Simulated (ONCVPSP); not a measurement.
# An ONCV potential for gadolinium, from input to tests

Aim: build the potential from the settings below, then test how well it stands in for the atom: other configurations, scattering, ghost states and the plane-wave cutoff that it needs.

The numbers are computed with ONCVPSP 4.0.1.1 (patched build) (PBE, scalar-relativistic, spin-unpolarised reference atom).

## Step 1: The atom and the settings

Typed settings, in words:

```json
{"element": "gadolinium (Gd, Z = 64)", "type": "optimised norm-conserving Vanderbilt (ONCV)", "frozen core": "[Kr] 4d10", "valence charge": "18", "reference configuration": "4f7 5s2 5p6 (charge +3)", "partial waves": "5s: rc 2.20 bohr, ncon 3, nbas 7, qcut 6.7 1/bohr, 2 projectors, debl 2.6 Ha; 5p: rc 1.70 bohr, ncon 4, nbas 8, qcut 5.1 1/bohr, 2 projectors, debl 1.1 Ha; d scattering state at 0.37 Ha: rc 1.90 bohr, ncon 4, nbas 8, qcut 5 1/bohr, 1 projector; 4f: rc 1.50 bohr, ncon 4, nbas 9, qcut 11.4 1/bohr, 3 projectors, debl 2.9 Ha", "local potential": "polynomial inside 1.05 bohr (lpopt 5, dvloc0 6 Ha)", "core correction": "not asked for"}
```

The outer shells as boxes (Hund's rule for the drawing; the calculation is spin-unpolarised):

```
[Kr] core
4d [↑↓][↑↓][↑↓][↑↓][↑↓]
4f [↑ ][↑ ][↑ ][↑ ][↑ ][↑ ][↑ ]
5s [↑↓]
5p [↑↓][↑↓][↑↓]
```

The nodes and maxima of the atom's own shells, from an earlier all-electron run, set the scale for the radii.

All-electron outer shells of the reference configuration (PBE, scalar-relativistic, ld1.x):

```tsv
shell	level (eV)	outermost node (bohr)	outermost maximum (bohr)
5p	-51.84	0.70	1.35
4f	-33.70	–	0.56
5d	-24.69	0.79	1.81
6s	-22.53	1.56	2.87
6p	-17.14	1.81	3.37
```

## Step 2: The generation run

Input file Gd.dat:

```
# ATOM AND REFERENCE CONFIGURATION
# atsym  z   nc   nv     iexc    psfile
  Gd 64.00    9    3        4      upf
#
#   n    l    f
    1    0    2.00
    2    0    2.00
    2    1    6.00
    3    0    2.00
    3    1    6.00
    3    2   10.00
    4    0    2.00
    4    1    6.00
    4    2   10.00
    4    3    7.00
    5    0    2.00
    5    1    6.00
#
# PSEUDOPOTENTIAL AND OPTIMIZATION
# lmax
    3
#
#   l,   rc,      ep,       ncon, nbas, qcut
    0    2.20    0.00    3    7    6.70
    1    1.70    0.00    4    8    5.10
    2    1.90    0.37    4    8    5.00
    3    1.50    0.00    4    9   11.40
#
# LOCAL POTENTIAL
# lloc, lpopt,  rc(5),   dvloc0
    4    5    1.05    6.00
#
# VANDERBILT-KLEINMAN-BYLANDER PROJECTORs
# l, nproj, debl
    0    2    2.60
    1    2    1.10
    2    1    2.70
    3    3    2.90
#
# MODEL CORE CHARGE
# icmod, fcfact, rcfact
    0    0.00    0.00
#
# LOG DERIVATIVE ANALYSIS
# epsh1, epsh2, depsh
   -4.00    5.00    0.02
#
# OUTPUT GRID
# rlmax, drl
    6.00    0.01
#
# TEST CONFIGURATIONS
# ncnf
    4
# nvcnf
#   n    l    f
    5
    4    3    7.00
    5    0    2.00
    5    1    6.00
    5    2    1.00
    6    0    2.00
#
    5
    4    3    7.00
    5    0    2.00
    5    1    6.00
    5    2    1.00
    6    0    1.00
#
    4
    4    3    7.00
    5    0    2.00
    5    1    6.00
    5    2    1.00
#
    6
    4    3    7.00
    5    0    2.00
    5    1    6.00
    5    2    1.00
    6    0    1.00
    6    1    1.00
#
```

On the command line:

```bash
oncvpsp.x < Gd.dat > Gd.out
```

Output in Gd.out (without the consistency checks and plot data):

```text
ONCVPSP  (Optimized Norm-Conservinng Vanderbilt PSeudopotential)
scalar-relativistic version 4.0.1.1, modified

#   n    l    f        energy (Ha)
    1    0    2.00    -1.8422500E+03
    2    0    2.00    -3.0495189E+02
    2    1    6.00    -2.7145758E+02
    3    0    2.00    -6.8320498E+01
    3    1    6.00    -5.7946069E+01
    3    2   10.00    -4.4259347E+01
    4    0    2.00    -1.4496768E+01
    4    1    6.00    -1.1077870E+01
    4    2   10.00    -6.3498277E+00
    4    3    7.00    -1.2382899E+00
    5    0    2.00    -2.7444802E+00
    5    1    6.00    -1.9052325E+00

Reference configufation results
  iterations    24
  all-electron total energy (Ha)   -1.12697019D+04

Begin loop to  construct optimized pseudo wave functions
and semi-local pseudopoentials for all angular momenta

WARNING wellstate: moderately localized bound state found for n= 6 l=  0
WARNING scattering state with energy  0.05000000
WARNING will be used for the first projector

   Wellstate for l =  0  n =  7
     eigenvalue =   0.0500
     asymptotic potential =   0.5500
     half-point radius =  3.6225

Calculating optimized projector #   1

 for l=   0

    Fraction of norm inside rc  0.962830
    Optimizing pswf for qcut=   6.71 a_B^-1,  ecut=  22.49 Ha
    Residual kinetic energy error=  7.64D-08 Ha

    Energy error per electron        Cutoff
         Ha          eV             Ha
         0.01000     0.27211       10.24
         0.00100     0.02721       13.60
         0.00010     0.00272       16.36
         0.00001     0.00027       18.51

Calculating optimized projector #   2

 for l=   0

    Fraction of norm inside rc  0.086298
    Optimizing pswf for qcut=   6.71 a_B^-1,  ecut=  22.49 Ha
    Residual kinetic energy error=  4.38D-08 Ha

    Energy error per electron        Cutoff
         Ha          eV             Ha
         0.01000     0.27211        8.83
         0.00100     0.02721       13.07
         0.00010     0.00272       16.12
         0.00001     0.00027       18.41

WARNING wellstate: negative energy specified for n= 6 l=  1
WARNING scattering state with energy  0.25000000
WARNING will be used for the first projector

   Wellstate for l =  1  n =  7
     eigenvalue =   0.2500
     asymptotic potential =   0.7500
     half-point radius =  3.9683

Calculating optimized projector #   1

 for l=   1

    Fraction of norm inside rc  0.671431
    Optimizing pswf for qcut=   5.11 a_B^-1,  ecut=  13.06 Ha
    Residual kinetic energy error=  2.07D-03 Ha

    Energy error per electron        Cutoff
         Ha          eV             Ha
         0.01000     0.27211        6.96
         0.00100     0.02721       21.96
         0.00010     0.00272       66.30
         0.00001     0.00027       77.55

Calculating optimized projector #   2

 for l=   1

    Fraction of norm inside rc  0.044034
    Optimizing pswf for qcut=   5.11 a_B^-1,  ecut=  13.06 Ha
    Residual kinetic energy error=  1.02D-03 Ha

    Energy error per electron        Cutoff
         Ha          eV             Ha
         0.01000     0.27211        5.18
         0.00100     0.02721       13.14
         0.00010     0.00272       27.53
         0.00001     0.00027       66.31

WARNING wellstate: moderately localized bound state found for n= 5 l=  2
WARNING scattering state with energy  0.05000000
WARNING will be used for the first projector

   Wellstate for l =  2  n =  6
     eigenvalue =   0.0500
     asymptotic potential =   0.5500
     half-point radius =  3.0303

Calculating optimized projector #   1

 for l=   2

    Fraction of norm inside rc  0.122099
    Optimizing pswf for qcut=   5.00 a_B^-1,  ecut=  12.50 Ha
    Residual kinetic energy error=  1.92D-05 Ha

    Energy error per electron        Cutoff
         Ha          eV             Ha
         0.01000     0.27211        6.41
         0.00100     0.02721        8.71
         0.00010     0.00272       10.85
         0.00001     0.00027       23.44

   Wellstate for l =  3  n =  6
     eigenvalue =   1.6617
     asymptotic potential =   2.1617
     half-point radius =  2.8267

   Wellstate for l =  3  n =  7
     eigenvalue =   4.5617
     asymptotic potential =   5.0617
     half-point radius =  2.6668

Calculating optimized projector #   1

 for l=   3

    Fraction of norm inside rc  0.911309
    Optimizing pswf for qcut=  11.40 a_B^-1,  ecut=  64.93 Ha
    Residual kinetic energy error=  1.99D-05 Ha

    Energy error per electron        Cutoff
         Ha          eV             Ha
         0.01000     0.27211       49.91
         0.00100     0.02721       56.19
         0.00010     0.00272       61.41
         0.00001     0.00027       89.86

Calculating optimized projector #   2

 for l=   3

    Fraction of norm inside rc  0.074331
    Optimizing pswf for qcut=  11.40 a_B^-1,  ecut=  64.93 Ha
    Residual kinetic energy error=  6.77D-05 Ha

    Energy error per electron        Cutoff
         Ha          eV             Ha
         0.01000     0.27211       48.73
         0.00100     0.02721       56.95
         0.00010     0.00272       64.09
         0.00001     0.00027      145.11

Calculating optimized projector #   3

 for l=   3

    Fraction of norm inside rc  0.075158
    Optimizing pswf for qcut=  11.40 a_B^-1,  ecut=  64.93 Ha
    Residual kinetic energy error=  4.89D-04 Ha

    Energy error per electron        Cutoff
         Ha          eV             Ha
         0.01000     0.27211       54.39
         0.00100     0.02721       62.67
         0.00010     0.00272       85.33
         0.00001     0.00027      164.69

Construct Vanderbilt / Kleinmman-Bylander projectors

B matrix Hermiticity error, ll=   0
   1   2   -2.3978E-04

  Orthonormal projector coefficients  1.1226E+01  1.3443E+00

B matrix Hermiticity error, ll=   1
   1   2   -1.7927E-04

  Orthonormal projector coefficients  9.2691E+00  1.7866E+00

B matrix Hermiticity error, ll=   3
   1   2   -3.9482E-04
   1   3    5.7390E-04
   2   3    1.6311E-04

  Orthonormal projector coefficients -1.7042E+01 -9.6161E+00 -2.7121E+00

Pseudoatom total energy -105.199092

Diagnostic tests using Vanderbilt-Kleinman-Bylander pseudopotentials
  1 or more projectors used as specified by nproj input data

   l    rcore       rmatch      e in        delta e   norm test  slope test

   0   2.2047207   2.2716608  -2.7444802  -0.0000012   1.0000973   1.0000883
   0   2.2047207   2.2716608   0.0500000   0.0000272   1.0000945   1.0000945

   1   1.7046704   1.7564278  -1.9052325  -0.0000085   1.0000998   1.0001190
   1   1.7046704   1.7564278   0.2500000   0.0000061   1.0003761   1.0003761

   2   1.9098622   1.9678498   0.0500000   0.0000023   1.0000022   1.0000022

   3   1.5034286   1.5490760  -1.2382899  -0.0000015   1.0002779   1.0002847
   3   1.5034286   1.5490760   1.6617101   0.0001018   1.0003244   1.0003244
   3   1.5034286   1.5490760   4.5617101   0.0000593   1.0005018   1.0005018

 Testing for bound ghosts
   n   l    E NL Schr. Eq   E Basis Diag.   E Cutoff

   1   0       -2.744481       -2.744405     39.27

   2   1       -1.905241       -1.905149    104.10

   3   2       -0.913647       -0.911677     72.18

   4   3       -1.238291       -1.238102    270.55

 Testing for highly-localized positive-energy ghosts
       l    <radius>/rc     E Basis Diag.   E Cutoff

       0        0.164977       -1.088083     39.27  WARNING - GHOST(+)

       1        0.745507        5.669997    104.10  WARNING - GHOST(+)

Test configuration 0

   n   l     f        eae           eps        diff
   1   0  2.0000-1842.24999228
   2   0  2.0000 -304.95189397
   2   1  6.0000 -271.45758291
   3   0  2.0000  -68.32049806
   3   1  6.0000  -57.94606881
   3   2 10.0000  -44.25934706
   4   0  2.0000  -14.49676832
   4   1  6.0000  -11.07786951
   4   2 10.0000   -6.34982770
   4   3  7.0000   -1.23828992   -1.23829147   -1.54D-06
   5   0  2.0000   -2.74448018   -2.74448140   -1.21D-06
   5   1  6.0000   -1.90523253   -1.90524105   -8.52D-06

    Total energies and differences
      AE_ref= -1.12697019D+04  AE_tst= -1.12697019D+04  dif=  0.00D+00
      PS_ref= -1.05199092D+02  PS_tst= -1.05199092D+02  dif= -1.15D-11
      PSP excitation error=  1.15D-11

Test configuration 1

psatom: WARNING lschvkbb convergence error n,l,iter=   3   2  51
ea(ii),et,emin,emax -1.287990E-01 -1.159191E-01 -1.159191E-01 -1.159191E-01
run_config: WARNING for fully non-local PS atom, stg. 2
 WARNING no output for configuration 2

Test configuration 2

   n   l     f        eae           eps        diff
   1   0  2.0000-1841.55764028
   2   0  2.0000 -304.25927841
   2   1  6.0000 -270.76474124
   3   0  2.0000  -67.63334664
   3   1  6.0000  -57.25884306
   3   2 10.0000  -43.57134549
   4   0  2.0000  -13.80953925
   4   1  6.0000  -10.39020297
   4   2 10.0000   -5.66145858
   4   3  7.0000   -0.55235424   -0.54038987    1.20D-02
   5   0  2.0000   -2.06090639   -2.05465115    6.26D-03
   5   1  6.0000   -1.23463532   -1.22961916    5.02D-03
   5   2  1.0000   -0.30882791   -0.31142277   -2.59D-03
   6   0  1.0000   -0.34088189   -0.33757718    3.30D-03

    Total energies and differences
      AE_ref= -1.12697019D+04  AE_tst= -1.12708755D+04  dif= -1.17D+00
      PS_ref= -1.05199092D+02  PS_tst= -1.06376285D+02  dif= -1.18D+00
      PSP excitation error=  3.61D-03

Test configuration 3

   n   l     f        eae           eps        diff
   1   0  2.0000-1841.83372001
   2   0  2.0000 -304.53364645
   2   1  6.0000 -271.03922720
   3   0  2.0000  -67.90680933
   3   1  6.0000  -57.53232382
   3   2 10.0000  -43.84486862
   4   0  2.0000  -14.08317225
   4   1  6.0000  -10.66389317
   4   2 10.0000   -5.93516214
   4   3  7.0000   -0.82556784   -0.82592234   -3.55D-04
   5   0  2.0000   -2.33421192   -2.33469487   -4.83D-04
   5   1  6.0000   -1.50610298   -1.50567266    4.30D-04
   5   2  1.0000   -0.55777293   -0.56285833   -5.09D-03

    Total energies and differences
      AE_ref= -1.12697019D+04  AE_tst= -1.12704308D+04  dif= -7.29D-01
      PS_ref= -1.05199092D+02  PS_tst= -1.05933969D+02  dif= -7.35D-01
      PSP excitation error=  5.96D-03

Test configuration 4

psatom: WARNING lschvkbb convergence error n,l,iter=   3   1  52
ea(ii),et,emin,emax -8.508631E-02 -7.657768E-02 -7.657768E-02 -7.657768E-02
run_config: WARNING for fully non-local PS atom, stg. 2
 WARNING no output for configuration 5
```

Wall time 6 s (1 thread of Neoverse-V2, shared host).

The projector energies used in the s channel were -2.744, 0.050 Ha; the program set a typed value aside. The projector energies used in the p channel were -1.905, 0.250 Ha; the program set a typed value aside. The projector energies used in the d channel were 0.050 Ha; the program set a typed value aside.

All-electron and pseudo partial waves u(r) = r·R(r), from the program's wave files:

| r (bohr) | 5p AE | 5p PS |
| --- | --- | --- |
| 0.110 | 0.1020 | 0.0132 |
| 0.220 | 0.2436 | 0.0509 |
| 0.330 | -0.2276 | 0.1098 |
| 0.440 | -0.4794 | 0.1882 |
| 0.550 | -0.3903 | 0.2849 |
| 0.660 | -0.1162 | 0.3958 |
| 0.770 | 0.1993 | 0.5120 |
| 0.880 | 0.4778 | 0.6234 |
| 0.990 | 0.6897 | 0.7235 |
| 1.100 | 0.8316 | 0.8095 |
| 1.210 | 0.9117 | 0.8772 |
| 1.320 | 0.9417 | 0.9182 |
| 1.430 | 0.9341 | 0.9250 |
| 1.540 | 0.8997 | 0.8981 |
| 1.650 | 0.8475 | 0.8474 |
| 1.760 | 0.7846 | 0.7845 |
| 1.870 | 0.7164 | 0.7163 |
| 1.980 | 0.6469 | 0.6468 |
| 2.090 | 0.5787 | 0.5786 |
| 2.200 | 0.5138 | 0.5137 |
| 2.310 | 0.4532 | 0.4532 |
| 2.420 | 0.3977 | 0.3976 |
| 2.530 | 0.3473 | 0.3472 |
| 2.640 | 0.3020 | 0.3020 |
| 2.750 | 0.2617 | 0.2617 |
| 2.860 | 0.2261 | 0.2261 |

## Step 3: The configuration tests of the same run

2 tests gave no usable energy difference (4f7 5s2 5p6 5d1 6s2; 4f7 5s2 5p6 5d1 6s1 6p1).

Excitation and ionisation energies from 4f7 5s2 5p6, with the error of the potential.

| valence configuration | charge | ΔE all-electron (eV) | error AE − PS (meV) |
| --- | --- | --- | --- |
| 4f7 5s2 5p6 5d1 6s1 | +1 | -31.935 | +98 |
| 4f7 5s2 5p6 5d1 | +2 | -19.835 | +162 |

## Step 4: Scattering by logarithmic derivatives

Taken from the files of the generation run. The phase is arctan(r·R′/R) of the radial function R, unwrapped, with energies in Ha. A pole is an energy at which the radial function vanishes at the test radius. The pseudo phase is shifted by a multiple of π to meet the all-electron one at the reference energy. Levels narrower than the energy grid can be missing from the poles. The last column is the largest difference on the grid between −0.5 and +0.5 Ha.

| channel | radius (bohr) | reference (Ha) | poles AE | poles PS | window around the reference with phases within 0.05 rad (Ha) | largest difference near zero (rad) |
| --- | --- | --- | --- | --- | --- | --- |
| s | 2.23 | -2.74 | -2.54, 2.70 | -2.54, -1.08, 2.69 | below -1.1 | 3.142 |
| p | 1.73 | -1.91 | -0.26 | -0.26 | below 3.0 | 0.000 |
| d | 1.93 | 0.05 | 0.87 | 0.84 | -1.3 to 2.0 | 0.002 |
| f | 1.52 | -1.24 | -0.89 | -0.89 | the whole range | 0.000 |

Phases (rad) along the scan:

| E (Ha) | s AE | s PS | f AE | f PS |
| --- | --- | --- | --- | --- |
| -3.98 | 1.256 | 1.255 | 1.231 | 1.231 |
| -3.50 | 1.125 | 1.124 | 1.189 | 1.189 |
| -3.02 | 0.021 | 0.020 | 1.127 | 1.127 |
| -2.54 | -1.571 | -1.571 | 1.017 | 1.017 |
| -2.06 | -1.759 | -1.759 | 0.756 | 0.756 |
| -1.58 | -1.891 | -1.892 | -0.291 | -0.291 |
| -1.10 | -2.091 | -2.151 | -1.402 | -1.402 |
| -0.62 | -2.595 | -5.734 | -1.708 | -1.708 |
| -0.14 | -3.692 | -6.833 | -1.883 | -1.883 |
| 0.34 | -4.264 | -7.406 | -2.062 | -2.062 |
| 0.82 | -4.469 | -7.611 | -2.326 | -2.326 |
| 1.30 | -4.570 | -7.712 | -2.794 | -2.794 |
| 1.78 | -4.633 | -7.774 | -3.462 | -3.462 |
| 2.26 | -4.678 | -7.820 | -3.964 | -3.964 |
| 2.74 | -4.715 | -7.857 | -4.232 | -4.232 |
| 3.22 | -4.750 | -7.893 | -4.383 | -4.383 |
| 3.70 | -4.786 | -7.931 | -4.478 | -4.478 |
| 4.18 | -4.830 | -7.978 | -4.544 | -4.544 |
| 4.66 | -4.893 | -8.052 | -4.593 | -4.593 |

## Step 5: Convergence and ghost test

From the same output: the cutoffs (Ha) at which the residual kinetic energy of the hardest occupied pseudo-wave falls to 1 and 0.1 mHa per electron are 56 Ha and 66 Ha.

The program's own ghost test: no bound ghost flagged; GHOST(+) flagged for s at -29.6 eV, p at 154.3 eV.

Cutoff (Ha) at which the first wave of each channel reaches a given error (Ha per electron):

| error | s | p | d | f |
| --- | --- | --- | --- | --- |
| 1.0e-02 | 10.2 | 7.0 | 6.4 | 49.9 |
| 3.2e-03 | 12.1 | 11.9 | 7.6 | 53.2 |
| 1.0e-03 | 13.6 | 22.0 | 8.7 | 56.2 |
| 3.2e-04 | 15.2 | 56.3 | 9.7 | 58.7 |
| 1.0e-04 | 16.4 | 66.3 | 10.9 | 61.4 |
| 3.2e-05 | 17.6 | 72.1 | 12.0 | 64.5 |
| 1.0e-05 | 18.5 | 77.6 | 23.4 | 89.9 |

## Step 6: Results

| quantity | value |
| --- | --- |
| cutoffs for 1 and 0.1 mHa per electron, occupied waves | 56 Ha and 66 Ha |
| bound ghosts | none below the valence levels; a pole at negative energy in s is suspect |
| GHOST(+) flags | s at -30 eV, p at 154 eV |
| largest test error (AE − PS) | +162 meV, for 4f7 5s2 5p6 5d1 (2 tests unsolved) |
| largest phase difference near zero energy, channels read | 3.142 rad |
| projector energies reset by the program | s: -2.744, 0.050 Ha; p: -1.905, 0.250 Ha; d: 0.050 Ha |

What this shows: The worst unpolarised test, 4f7 5s2 5p6 5d1, is off by 162 meV on 19.8 eV; by total energies transferability rates as poor. Of the tests 2 gave no usable energy difference, which is a warning in itself. It counts as hard, with 56 Ha needed at the looser tolerance. At the looser tolerance the 4f wave is the slowest; 5p needs 22 Ha. The ghost test, which looks below the valence levels, finds nothing, but the pseudo curve has an extra pole at negative energy (s at -1.08 Ha): a spurious bound state among the atom's levels is likely, and the file can't be cleared. Of the channels read, s scatters worst near zero energy, by up to 3.14 rad (at the energies tabulated). A step near π is an extra or missing state, not a misfit of shape. The pseudo curves have a pole with no partner nearby in the atom's: s at -1.08 Ha. The program also flags highly localised states, GHOST(+) (s, p). All of this concerns the isolated atom, not yet a solid.
